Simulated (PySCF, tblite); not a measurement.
# C8H9Se+: excited states

What do calculations give for the excited states of C8H9Se+ (`C[Se]c1ccc[cH+]cc1`)?

Computed with tblite 0.8.0 and PySCF 2.14.0 and routines of our own; the level stands in each step. Atoms count from 0.

### Step 1. The system as given

18 atoms, charge 1, multiplicity 1; geometry from: force field or distance geometry start.

### Step 2. Relaxing the molecule with GFN2-xTB

The job: settings as JSON, then the geometry in Å.

```
{"job": {"kind": "relax", "xc": "GFN2-xTB", "basis": "xTB"}, "charge": 1, "multiplicity": 1}
C      3.397500    -0.158000    -0.268500
Se     2.191700     0.781000     0.977300
C      0.434500     0.420200     0.294800
C     -0.463100     1.492200     0.235500
C     -1.825900     1.461300     0.034600
C     -2.615600     0.365600    -0.246600
C     -2.195400    -0.885200    -0.684300
C     -0.991200    -1.522400    -0.399100
C      0.187800    -0.879400    -0.107300
H      3.146400    -1.244400    -0.195300
H      4.413400     0.056900     0.068800
H      3.121900     0.239400    -1.248500
H     -0.034800     2.475600     0.408900
H     -2.318300     2.421700     0.075600
H     -3.667600     0.493200    -0.103100
H     -2.891900    -1.423500    -1.294900
H     -0.995200    -2.610100    -0.418500
H      1.096800    -1.477900    -0.200200
```

Started as:

```console
> OMP_NUM_THREADS=1 python excited_run.py task.json out
```

One launch serves the whole session: the jobs run in the order shown.

The log of the run:

```text
step      E/eV     max force
  0    -663.19651    1.318
  1    -663.29546    0.731
  2    -663.39603    0.766
  3    -663.51277    0.754
  4    -663.57401    0.641
  5    -663.63137    0.564
  6    -663.70331    0.673
  7    -663.76838    0.674
  8    -663.81710    0.534
  9    -663.84538    0.356
 10    -663.86234    0.323
 11    -663.87560    0.271
 12    -663.88471    0.233
 13    -663.89135    0.184
 14    -663.89728    0.200
 15    -663.90256    0.189
 16    -663.90741    0.220
 17    -663.91241    0.241
 18    -663.91847    0.248
 19    -663.92681    0.278
 20    -663.93774    0.306
 21    -663.94840    0.260
 22    -663.95579    0.176
 23    -663.96108    0.165
 24    -663.96560    0.175
 25    -663.97038    0.196
 26    -663.97495    0.169
 27    -663.97837    0.127
 28    -663.98092    0.122
 29    -663.98350    0.120
 30    -663.98658    0.135
 31    -663.98994    0.134
 32    -663.99335    0.154
 33    -663.99673    0.122
 34    -664.00037    0.131
 35    -664.00386    0.122
 36    -664.00660    0.117
 37    -664.00834    0.110
 38    -664.01009    0.088
 39    -664.01151    0.088
 40    -664.01270    0.082
 41    -664.01379    0.084
 42    -664.01510    0.108
 43    -664.01668    0.103
 44    -664.01847    0.113
 45    -664.02035    0.133
 46    -664.02257    0.158
 47    -664.02504    0.143
 48    -664.02803    0.118
 49    -664.02996    0.111
 50    -664.03206    0.123
 51    -664.03430    0.145
 52    -664.03675    0.127
 53    -664.03842    0.093
 54    -664.03974    0.125
 55    -664.04081    0.068
 56    -664.04220    0.095
 57    -664.04287    0.110
 58    -664.04379    0.089
 59    -664.04424    0.046
 60    -664.04451    0.031
 61    -664.04464    0.031
 62    -664.04477    0.027
 63    -664.04490    0.027
 64    -664.04504    0.030
 65    -664.04515    0.024
 66    -664.04524    0.025
 67    -664.04532    0.023
 68    -664.04541    0.024
 69    -664.04551    0.023
 70    -664.04562    0.025
 71    -664.04576    0.026
 72    -664.04593    0.028
 73    -664.04609    0.024
 74    -664.04621    0.030
 75    -664.04633    0.030
 76    -664.04645    0.036
 77    -664.04661    0.039
 78    -664.04676    0.029
 79    -664.04687    0.025
 80    -664.04694    0.021
 81    -664.04700    0.015
 82    -664.04705    0.017
 83    -664.04709    0.016
 84    -664.04712    0.014
 85    -664.04716    0.013
 86    -664.04721    0.015
 87    -664.04726    0.015
 88    -664.04731    0.014
 89    -664.04734    0.014
 90    -664.04738    0.014
 91    -664.04744    0.017
 92    -664.04750    0.015
 93    -664.04755    0.018
 94    -664.04758    0.018
 95    -664.04761    0.017
 96    -664.04765    0.015
 97    -664.04769    0.015
 98    -664.04775    0.018
 99    -664.04783    0.025
100    -664.04794    0.031
101    -664.04808    0.041
102    -664.04827    0.046
103    -664.04848    0.037
104    -664.04869    0.034
105    -664.04889    0.031
106    -664.04902    0.020
107    -664.04909    0.016
108    -664.04912    0.014
109    -664.04914    0.008
```

Step by step: (not every step is listed)

```csv
step,energy from step 0 (eV),largest force (eV/Å)
0,0.0000,1.3177
1,-0.0990,0.7311
2,-0.1995,0.7659
3,-0.3163,0.7544
4,-0.3775,0.6413
5,-0.4349,0.5641
6,-0.5068,0.6727
7,-0.5719,0.6741
8,-0.6206,0.5339
17,-0.7159,0.2406
26,-0.7784,0.1689
35,-0.8074,0.1221
44,-0.8220,0.1135
53,-0.8419,0.0926
62,-0.8483,0.0273
71,-0.8492,0.0264
80,-0.8504,0.0205
89,-0.8508,0.0143
98,-0.8512,0.0181
104,-0.8522,0.0339
105,-0.8524,0.0313
106,-0.8525,0.0199
107,-0.8526,0.0157
108,-0.8526,0.0145
109,-0.8526,0.0081
```

Close pairs (by a distance rule), those that changed most:

```csv
bond,before (Å),after (Å),change (Å)
Se1–C2,1.919,1.868,-0.051
C0–H9,1.117,1.088,-0.030
C4–C5,1.380,1.409,+0.029
C2–C8,1.383,1.410,+0.028
C0–Se1,1.972,1.945,-0.027
C5–C6,1.390,1.372,-0.018
C6–C7,1.392,1.408,+0.016
C2–C3,1.399,1.415,+0.016
```

The end geometry stands in the next job.

### Step 3. Vibrational analysis with GFN2-xTB

The job: settings as JSON, then the geometry in Å.

```
{"job": {"kind": "ir", "xc": "GFN2-xTB", "basis": "xTB"}, "charge": 1, "multiplicity": 1}
C      3.384086    -0.293997    -0.090520
Se     2.217369     1.204670     0.326501
C      0.486974     0.562288     0.036187
C     -0.512793     1.531522     0.290502
C     -1.875657     1.440081     0.187872
C     -2.665119     0.342026    -0.207187
C     -2.244970    -0.909925    -0.579046
C     -0.926397    -1.398480    -0.656967
C      0.259671    -0.762334    -0.391541
H      3.194906    -1.124896     0.585329
H      4.397422     0.069632     0.070251
H      3.272813    -0.585913    -1.132357
H     -0.125120     2.493130     0.617279
H     -2.427877     2.336222     0.442905
H     -3.733678     0.516316    -0.213398
H     -3.016671    -1.619325    -0.849302
H     -0.842496    -2.430107    -0.976581
H      1.148777    -1.364593    -0.530622
```

The log of the run:

```text
mode    cm-1     km/mol
  1      55.7      0.74
  2      81.6      1.47
  3     168.2      1.01
  4     182.3      0.02
  5     218.4      0.04
  6     252.7      1.06
  7     268.7      1.00
  8     271.8      1.51
  9     426.2      0.05
 10     507.3      6.47
 11     523.1      3.20
 12     533.3     12.52
 13     572.8     17.85
 14     715.5     56.69
 15     829.2      0.01
 16     843.9      0.05
 17     847.6      0.46
 18     864.8      6.50
 19     872.8     10.66
 20     877.9      2.42
 21     942.4      0.04
 22     945.9     48.42
 23     948.9      0.30
 24     956.5      0.05
 25    1019.1     48.11
 26    1067.2      2.05
 27    1243.1      6.75
 28    1255.5      0.66
 29    1283.6      0.76
 30    1288.7      2.64
 31    1312.8      3.16
 32    1367.5      7.77
 33    1395.7     46.35
 34    1407.6      1.33
 35    1421.8     15.67
 36    1458.6      7.74
 37    1493.5    484.13
 38    1525.7      8.56
 39    1576.0     16.53
 40    3004.4      0.97
 41    3011.2      2.88
 42    3021.5      1.58
 43    3022.3      0.64
 44    3058.7      0.06
 45    3063.5      0.55
 46    3067.2      1.41
 47    3071.2      1.98
 48    3079.0      5.70
```

Which atoms move in the most intense modes:

```csv
cm⁻¹,km/mol,atoms
573,17.9,"C0 71 %, Se1 17 %"
716,56.7,"H15 17 %, C2 16 %, H14 16 %, H16 13 %"
946,48.4,"C2 42 %, C7 16 %, C4 15 %"
1019,48.1,C2 20 %
1396,46.4,"H12 14 %, H11 12 %, H9 11 %, H16 11 %"
1422,15.7,"H10 53 %, H9 22 %, H11 20 %"
1494,484.1,"C5 24 %, C6 23 %, C4 18 %, C7 14 %"
1576,16.5,"C6 21 %, C5 21 %, C3 15 %, C8 13 %"
```

### Step 4. Excited states: TDA PBE0/def2-SVP

The job, as its differences from that of step 3:

```diff
@@ -1,2 +1,2 @@
-{"job": {"kind": "ir", "xc": "GFN2-xTB", "basis": "xTB"}, "charge": 1, "multiplicity": 1}
+{"job": {"kind": "states", "xc": "PBE0", "basis": "def2-SVP", "tda": true, "soc": true, "nstates": 5, "ntriplets": 4, "nquad": 4}, "charge": 1, "multiplicity": 1}
 C      3.384086    -0.293997    -0.090520
```

Method: TDA PBE0/def2-SVP excited states, vertical, gas phase, spin-orbit mean-field couplings.

The log of the run:

```text
coarse grid: 71024 points
cycle   1  E = -2710.3481370595  dE =  6.485e-01  |g| = 2.647e-01  |ddm| = 5.093e+00
cycle   2  E = -2710.3332146019  dE =  1.492e-02  |g| = 3.570e-01  |ddm| = 8.113e-01
cycle   3  E = -2710.3645479456  dE = -3.133e-02  |g| = 9.278e-02  |ddm| = 4.794e-01
cycle   4  E = -2710.3667347880  dE = -2.187e-03  |g| = 3.669e-02  |ddm| = 1.469e-01
cycle   5  E = -2710.3670895277  dE = -3.547e-04  |g| = 1.053e-02  |ddm| = 5.015e-02
cycle   6  E = -2710.3671170845  dE = -2.756e-05  |g| = 2.277e-03  |ddm| = 1.357e-02
cycle   7  E = -2710.3671185576  dE = -1.473e-06  |g| = 7.820e-04  |ddm| = 4.760e-03
final grid: 151088 points
cycle   8  E = -2710.3671261337  dE =  3.356e-07  |g| = 1.331e-03  |ddm| = 4.088e-03
cycle   9  E = -2710.3671249051  dE =  1.229e-06  |g| = 2.368e-03  |ddm| = 5.730e-03
cycle  10  E = -2710.3671267164  dE = -1.811e-06  |g| = 1.765e-04  |ddm| = 3.643e-03
cycle  11  E = -2710.3671267247  dE = -8.270e-09  |g| = 3.634e-05  |ddm| = 2.127e-04
cycle  12  E = -2710.3671267251  dE = -3.956e-10  |g| = 9.584e-06  |ddm| = 5.372e-05
converged SCF energy = -2710.3671267251

Singlet excitations
state   eV       nm        f     d(h-e)  d(exc)  Lambda  PR(NTO)  |dmu|/D   mu/D   main configurations
  1   3.0236   410.1   0.01409   2.646   3.957   0.642   1.027    4.721    1.697   H->L+1 0.63, H->L 0.34
  2   3.8501   322.0   0.47689   1.653   3.628   0.654   1.236    0.776    4.187   H->L 0.57, H->L+1 0.32
  3   5.1269   241.8   0.00313   2.468   3.880   0.384   1.010    4.996    2.073   H-2->L 0.92
  4   5.2843   234.6   0.00034   2.968   4.131   0.290   1.002    5.582    2.350   H-2->L+1 0.91
  5   5.4027   229.5   0.00999   0.349   3.025   0.767   1.963                     H-1->L 0.45, H-3->L+1 0.29, H-1->L+1 0.14

Triplet excitations (Tamm-Dancoff)
state   eV     d(h-e)  d(exc)  Lambda  PR(NTO)   main configurations
  1   2.1655   1.638   3.617   0.654   1.005   H->L 0.85, H->L+1 0.14
  2   2.3173   1.881   3.629   0.640   1.034   H->L+1 0.81, H->L 0.13
  3   3.9065   0.063   2.625   0.767   1.094   H-1->L+1 0.54, H-1->L 0.40
  4   4.1476   0.370   2.940   0.760   1.047   H-1->L 0.57, H-1->L+1 0.40
S1 - T1 = 0.8581 eV

Spin-orbit couplings |<S|Hso|T>| (cm-1)
             T1       T2       T3       T4
S0        2.573    1.356    0.331    0.729
S1        0.198    0.328    0.443    0.228
S2        0.510    0.671    0.056    0.779
S3      570.816   57.451   15.208   17.737
S4       83.169  505.120    7.593   61.698
S5        0.913    3.491    0.188    0.414
T1 sublevels (cm-1): 0.000 13.907 13.908   radiative rates (1/s): 167 0.00925 2.84
```

Wall time 36 s (1 thread of Arm Neoverse V2, shared host); peak memory 0.8 GiB.

Key values:

```csv
quantity,value
S1 less T1,0.86 eV
```

### Step 5. Results

```
                                 quantity                  value
strongest single infrared mode (GFN2-xTB)  1494 cm⁻¹, 484 km/mol
             zero-point energy (GFN2-xTB)          87.5 kcal/mol
   S1 less T1 (step 4, TDA PBE0/def2-SVP)                0.86 eV
```

In words: All 48 modes are real, so the xTB geometry is a minimum. The strongest single mode, at 1494 cm⁻¹, is spread over several atoms, C5, C6, C4, C7 among them. Unscaled tight-binding wavenumbers are off by several per cent, some by more. Its intensities can rank the bands wrongly. Scalar relativity is left out for the heavy atoms. In step 4, the number of triplets below S1 is 2, and the largest singlet-triplet spin-orbit coupling is S3–T1, 570.82 cm⁻¹.
